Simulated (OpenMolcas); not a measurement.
# [VF6]3− ([VF6]3-): a chain of runs

We compute a series of 11 runs (ROHF/ANO-RCC-MB, CASSCF(2,5)/ANO-RCC-VDZP, CASPT2[IPEA 0](2,5)/ANO-RCC-VDZP, PC-NEVPT2(2,5)/ANO-RCC-VDZP, MC-PDFT[ftBLYP](2,5)/ANO-RCC-VDZP, SC-NEVPT2(2,5)/ANO-RCC-VDZP, CASPT2(2,5)/ANO-RCC-VDZP) of F6V. 

The results are computed with OpenMolcas 26.06.

1 further run of the same task is left out (it didn't finish).

**1. The structure to begin with**

[VF6]3−: 7 atoms, total charge -3, spin state triplet. SMILES: `[F][V-3]([F])([F])([F])([F])[F]`. The shape comes from GFN2-xTB, which is rough for such elements, and wasn't checked as a minimum.

Bond lengths: V1–F2 2.058 Å, V1–F3 2.056 Å, V1–F4 2.044 Å, V1–F5 2.038 Å, V1–F6 1.978 Å, V1–F7 1.979 Å. Some angles: F2–V1–F3 179.9°, F2–V1–F4 90.0°, F2–V1–F5 90.0°, F2–V1–F6 90.0°, F2–V1–F7 90.0°, F3–V1–F4 90.1°, F3–V1–F5 90.0°, F3–V1–F6 90.1°, F3–V1–F7 89.9°, F4–V1–F5 180.0°.

**2. A single-point energy at ROHF/ANO-RCC-MB (DKH2) (run 1)**

struct.xyz

```xyz
7

V     -0.000540     0.000590    -0.000430
F     -0.020740    -0.010890     2.057650
F      0.016980     0.008800    -2.056750
F      2.043350     0.006800     0.019570
F     -2.038660    -0.006120    -0.019580
F     -0.004740     1.978700     0.010460
F      0.004350    -1.977890    -0.010920
```

step1.input

```
* F6V Hartree-Fock

&GATEWAY
  COORD
  struct.xyz
  BASIS
  ANO-RCC-MB
  GROUP
  NoSym

&SEWARD

&SCF
  UHF
  CHARGE
  -3
  SPIN
  3
  PRORBITALS
  1 2

&RASSCF
  FILEORB
  $Project.UnaOrb
  SPIN
  3
  NACTEL
  2 0 0
  INACTIVE
  39
  RAS2
  2
  OUTORBITALS
  Canonical
  ORBLISTING
  Nothing
```

Started as:

```console
$ export MOLCAS_MEM=1860
$ pymolcas step1.input > step1.log
```

Output:

```text
--- Start Module: gateway ---
[...]
--- Stop Module: gateway /rc=_RC_ALL_IS_WELL_ ---
[...]
      Basis functions           48
[...]
--- Start Module: scf ---
[...]
       Convergence after  35 Iterations
[...]
::    Total SCF energy                              -1545.0814382752
[...]
      Total spin, S                                     1.0034629077
[...]
--- Stop Module: scf /rc=_RC_ALL_IS_WELL_ ---
[...]
--- Start Module: rasscf ---
[...]
      Number of active orbitals                  2
[...]
      Spin quantum number                      1.0
[...]
      Active orbitals                            2
[...]
      Number of CSFs                             1
[...]
      Number of root(s) required                 1
[...]
      Convergence after  7 iterations
[...]
      printout of CI-coefficients larger than  0.05 for root  1
      energy=   -1545.079844
      conf/sym  11     Coeff  Weight
             1  uu   1.00000 1.00000
      Natural orbitals and occupation numbers for root  1
      sym 1:   1.000000   1.000000
      ************************************************************************************************************************
      *                                                    Final results                                                     *
[...]
::    RASSCF root number  1 Total energy:  -1545.07984441
[...]
      Total electronic charge=   80.000000
      Total            charge=   -3.000000
[...]
      Dipole Moment (debye):
      Origin of the operator (angstrom)=   -0.0001    0.0001   -0.0001
                   X= -2.1143E-02               Y=  7.7708E-03               Z= -9.6386E-03           Total=  2.4501E-02
      Center of Charge (angstrom)
[...]
--- Stop Module: rasscf /rc=_RC_ALL_IS_WELL_ ---
[...]
```

It took 11 s on 1 thread of Arm Neoverse V2, shared host; peak memory 0.41 GiB.

**3. The excited states at CASSCF(2,5)/ANO-RCC-VDZP (DKH2, RICD fitting, 10 states averaged) (run 2)**

struct.xyz is that of step 2.

step2.inp

```
>>> EXPORT MOLCAS_PRINT=2
&gateway
coord = struct.xyz
basis = ANO-RCC-MB
group = NoSym
&seward
&rasscf
fileorb = $CurrDir/step1.RasOrb
spin = 3
nactel = 2 0 0
inactive = 39
ras2 = 5
ciroot = 10 10 1
orblisting = Nothing
>>> COPY $Project.RunFile RUNFIL1
>>> COPY $Project.RasOrb INPORB
&gateway
coord = struct.xyz
basis = ANO-RCC-VDZP
group = NoSym
ricd
&seward
>>> COPY $Project.RunFile RUNFIL2
&expbas
&rasscf
fileorb = $Project.ExpOrb
spin = 3
nactel = 2 0 0
inactive = 39
ras2 = 5
ciroot = 10 10 1
orblisting = Nothing
```

Started as:

```console
$ export MOLCAS_MEM=1860
$ pymolcas step2.inp > step2.log
```

Output (excerpt; [...] marks lines left out):

```text
--- Start Module: gateway ---
[...]
      Basis functions           48
[...]
      Number of active orbitals                  5
[...]
      Spin quantum number                      1.0
[...]
      Active orbitals                            5
[...]
      Number of CSFs                            10
[...]
      Number of root(s) required                10
[...]
      Convergence after 11 iterations
[...]
      printout of CI-coefficients larger than  0.05 for root  1
      energy=   -1545.082922
      conf/sym  11111     Coeff  Weight
             1  uu000   0.44548 0.19845
             2  u0u00  -0.54838 0.30072
             3  u00u0   0.14922 0.02227
             4  u000u  -0.05081 0.00258
             5  0uu00  -0.57618 0.33199
             6  0u0u0   0.24735 0.06118
[...]
      Natural orbitals and occupation numbers for root  1
      sym 1:   0.028399   0.971601   0.971601   0.000000   0.028399
      Natural orbitals and occupation numbers for root  2
      sym 1:   0.969786   0.969786   0.030214   0.030214   0.000000
      Natural orbitals and occupation numbers for root  3
      sym 1:   0.038391   0.961609   0.961609  -0.000000   0.038391
[...]
::    RASSCF root number  1 Total energy:  -1545.08292204
::    RASSCF root number  2 Total energy:  -1545.08222298
[...]
      Basis functions          118
[...]
      Convergence after 12 iterations
[...]
      Natural orbitals and occupation numbers for root  7
      sym 1:   0.999994   0.000006   0.000006   0.999994  -0.000000
      Natural orbitals and occupation numbers for root  8
      sym 1:   0.000000   0.078499   0.078499   0.921501   0.921501
      Natural orbitals and occupation numbers for root  9
      sym 1:  -0.000000   0.937150   0.062850   0.937150   0.062850
      Natural orbitals and occupation numbers for root 10
      sym 1:   0.939778   0.939778   0.060222   0.000000   0.060222
      ************************************************************************************************************************
      *                                                    Final results                                                     *
[...]
::    RASSCF root number  7 Total energy:  -1545.44582327
::    RASSCF root number  8 Total energy:  -1545.44351883
::    RASSCF root number  9 Total energy:  -1545.43439004
::    RASSCF root number 10 Total energy:  -1545.43236819
[...]
      Total electronic charge=   80.000000
      Total            charge=   -3.000000
[...]
```

Run time: 34 s. Hardware: 1 thread of Arm Neoverse V2, shared host; peak memory 0.41 GiB.

The roots found:

| excited state | energy (eV) |
| --- | --- |
| 1 | 0.010 |
| 2 | 0.055 |
| 3 | 1.254 |
| 4 | 1.284 |
| 5 | 1.420 |
| 6 | 2.802 |
| 7 | 2.864 |
| 8 | 3.113 |
| 9 | 3.168 |

Runs 3 to 9 aren't shown in full; the table further down has their settings and results.

**4. The energy at SC-NEVPT2(2,5)/ANO-RCC-VDZP (DKH2, RICD fitting, pt2 variant SC-NEVPT2) (run 10)**

struct.xyz is that of step 3.

step10.inp

```
&GATEWAY
Coord
struct.xyz
Basis
ANO-RCC-VDZP
Group
NoSym
RICD
&SEWARD
&RASSCF
FileOrb
$CurrDir/step2.RasOrb
Spin
3
Nactel
2 0 0
Inactive
39
Ras2
5
OrbListing
Nothing
&CASPT2
SC-NEVPT2
```

Started as:

```console
$ export MOLCAS_MEM=1860
$ pymolcas step10.inp > step10.log
```

Output:

```text
--- Start Module: gateway ---
[...]
--- Stop Module: gateway /rc=_RC_ALL_IS_WELL_ ---
[...]
      Basis functions          118
[...]
--- Start Module: rasscf ---
[...]
      Number of active orbitals                  5
[...]
      Spin quantum number                      1.0
[...]
      Active orbitals                            5
[...]
      Number of CSFs                            10
[...]
      Number of root(s) required                 1
[...]
      Convergence after 12 iterations
[...]
      printout of CI-coefficients larger than  0.05 for root  1
      energy=   -1545.551527
      conf/sym  11111     Coeff  Weight
             2  u0u00   0.22665 0.05137
             7  0u00u  -0.97398 0.94863
      Natural orbitals and occupation numbers for root  1
      sym 1:   0.051369   0.948631   0.051369   0.000000   0.948631
      ************************************************************************************************************************
      *                                                    Final results                                                     *
[...]
::    RASSCF root number  1 Total energy:  -1545.55152734
[...]
      Total electronic charge=   80.000000
      Total            charge=   -3.000000
[...]
      Dipole Moment (debye):
      Origin of the operator (angstrom)=   -0.0001    0.0001   -0.0001
                   X= -2.2531E-02               Y=  9.3519E-03               Z= -1.0441E-02           Total=  2.6535E-02
      Center of Charge (angstrom)
[...]
--- Stop Module: rasscf /rc=_RC_ALL_IS_WELL_ ---
[...]
--- Start Module: caspt2 ---
[...]
      E2 (Variational):          -1.5257151960
[...]
      E2 (Variational):          -1.5256992807
      Total energy:           -1547.0772266203
[...]
      Reference weight:           0.72661
[...]
::    SC-NEVPT2 Root  1     Total energy:  -1547.07722662
[...]
--- Stop Module: caspt2 /rc=_RC_ALL_IS_WELL_ ---
[...]
```

It took 22 s on 1 thread of Arm Neoverse V2, shared host; peak memory 0.18 GiB.

**5. The vertical excitations at CASPT2(2,5)/ANO-RCC-VDZP (DKH2, RICD fitting, fock type G3, ipea shift 0.25 Eh, pt2 variant MS, 10 states averaged) (run 11)**

struct.xyz is that of step 4.

step11.input

```
* F6V CASPT2

&GATEWAY
  COORD
  struct.xyz
  BASIS
  ANO-RCC-VDZP
  GROUP
  NoSym
  RICD

&SEWARD

&RASSCF
  FILEORB
  $CurrDir/step2.RasOrb
  SPIN
  3
  NACTEL
  2 0 0
  INACTIVE
  39
  RAS2
  5
  CIROOT
  10 10 1
  ORBLISTING
  Nothing

&CASPT2
  MULTISTATE
  all
  SIG2
  0.3
  FOCKTYPE
  G3
```

Started as:

```console
$ export MOLCAS_MEM=1860
$ pymolcas step11.input > step11.log
```

Output (excerpt; [...] marks lines left out):

```text
--- Start Module: gateway ---
[...]
--- Stop Module: gateway /rc=_RC_ALL_IS_WELL_ ---
[...]
      Basis functions          118
[...]
--- Start Module: rasscf ---
[...]
      Number of active orbitals                  5
[...]
      Spin quantum number                      1.0
[...]
      Active orbitals                            5
[...]
      Number of CSFs                            10
[...]
      Number of root(s) required                10
[...]
      Convergence after  4 iterations
[...]
      printout of CI-coefficients larger than  0.05 for root  1
      energy=   -1545.548784
      conf/sym  11111     Coeff  Weight
             1  uu000  -0.58465 0.34182
             2  u0u00   0.38310 0.14676
             5  0uu00   0.06132 0.00376
             6  0u0u0  -0.10825 0.01172
             7  0u00u   0.38403 0.14748
             8  00uu0  -0.10491 0.01101
[...]
      Natural orbitals and occupation numbers for root  1
      sym 1:   0.061536   0.061536   0.938464  -0.000000   0.938464
      Natural orbitals and occupation numbers for root  2
      sym 1:   0.065034   0.065034   0.934966   0.000000   0.934966
      Natural orbitals and occupation numbers for root  3
      sym 1:   0.000000   0.921384   0.921384   0.078616   0.078616
[...]
      Natural orbitals and occupation numbers for root  7
      sym 1:   0.000006   0.000006  -0.000000   0.999994   0.999994
      Natural orbitals and occupation numbers for root  8
      sym 1:   0.921501   0.078499   0.078499   0.921501  -0.000000
      Natural orbitals and occupation numbers for root  9
      sym 1:   0.937150   0.937150   0.062850  -0.000000   0.062850
      Natural orbitals and occupation numbers for root 10
      sym 1:   0.939778   0.060222   0.939778  -0.000000   0.060222
      ************************************************************************************************************************
      *                                                    Final results                                                     *
[...]
::    RASSCF root number  1 Total energy:  -1545.54878444
::    RASSCF root number  2 Total energy:  -1545.54842958
[...]
      Total electronic charge=   80.000000
      Total            charge=   -3.000000
[...]
::    MS-CASPT2 Root  7     Total energy:  -1547.00357160
::    MS-CASPT2 Root  8     Total energy:  -1546.99373394
::    MS-CASPT2 Root  9     Total energy:  -1546.99164529
::    MS-CASPT2 Root 10     Total energy:  -1546.99140570
[...]
```

It took 86 s on 1 thread of Arm Neoverse V2, shared host; peak memory 0.18 GiB.

The roots found:

| excited state | energy (eV) |
| --- | --- |
| 1 | 0.007 |
| 2 | 0.043 |
| 3 | 1.408 |
| 4 | 1.438 |
| 5 | 1.583 |
| 6 | 2.710 |
| 7 | 2.977 |
| 8 | 3.034 |
| 9 | 3.041 |

**6. All runs side by side**

| run | level | integral approximation | task | partner | energy (Eh) | wall time |
| --- | --- | --- | --- | --- | --- | --- |
| 1 | ROHF/ANO-RCC-MB (DKH2) | none | energy | base | -1545.079844 | 11 s |
| 2 | CASSCF(2,5)/ANO-RCC-VDZP (DKH2, RICD fitting, 10 states averaged) | RICD | excited | base | -1545.548784 | 34 s |
| 3 | CASSCF(2,5)/ANO-RCC-VDZP (DKH2, RICD fitting, multiplet size 3, 10 states averaged, second multiplicity 1, second roots 10) | RICD | magnetism | base | -1545.548784 | 34 s |
| 4 | CASPT2[IPEA 0](2,5)/ANO-RCC-VDZP (DKH2, RICD fitting, ipea shift 0 Eh, multiplet size 3, pt2 variant XMS, 10 states averaged) | RICD | magnetism | base | -1547.111284 | 2.2 min |
| 5 | PC-NEVPT2(2,5)/ANO-RCC-VDZP (DKH2, RICD fitting, pt2 variant QD-PC-NEVPT2, 10 states averaged) | RICD | excited | base | -1547.080165 | 48 s |
| 6 | MC-PDFT[ftBLYP](2,5)/ANO-RCC-VDZP (DKH2, RICD fitting, 10 states averaged) | RICD | excited | base | -1549.401074 | 38 s |
| 7 | CASPT2[IPEA 0](2,5)/ANO-RCC-VDZP (DKH2, RICD fitting, ipea shift 0 Eh, pt2 variant SS) | RICD | energy | other spin | -1547.040242 | 2 min |
| 8 | SC-NEVPT2(2,5)/ANO-RCC-VDZP (DKH2, RICD fitting, pt2 variant SC-NEVPT2) | RICD | energy | other spin | -1547.020564 | 1.9 min |
| 9 | CASPT2[IPEA 0](2,5)/ANO-RCC-VDZP (DKH2, RICD fitting, ipea shift 0 Eh, pt2 variant SS) | RICD | energy | base | -1547.098483 | 26 s |
| 10 | SC-NEVPT2(2,5)/ANO-RCC-VDZP (DKH2, RICD fitting, pt2 variant SC-NEVPT2) | RICD | energy | base | -1547.077227 | 22 s |
| 11 | CASPT2(2,5)/ANO-RCC-VDZP (DKH2, RICD fitting, fock type G3, ipea shift 0.25 Eh, pt2 variant MS, 10 states averaged) | RICD | excited | base | -1547.103151 | 86 s |

**7. What came out**

```
                                                                           quantity           value
                 run 11, CASPT2(2,5)/ANO-RCC-VDZP: energy of the lowest of 10 roots  -1547.10315 Eh
run 11, CASPT2(2,5)/ANO-RCC-VDZP: lowest excitation energy within this active space         0.01 eV
 vertical energy of the singlet above the triplet, CASPT2[IPEA 0](2,5)/ANO-RCC-VDZP        1.585 eV
      vertical energy of the singlet above the triplet, SC-NEVPT2(2,5)/ANO-RCC-VDZP        1.542 eV
```

**Reading.** At CASPT2[IPEA 0](2,5)/ANO-RCC-VDZP: at this shape the singlet lies 1.58 eV (153 kJ/mol) above the triplet. At SC-NEVPT2(2,5)/ANO-RCC-VDZP: at this shape the singlet lies 1.54 eV (149 kJ/mol) above the triplet. In run 1 the basis is minimal, so the values are rough. All runs together took 11 min, the longest 2.2 min.
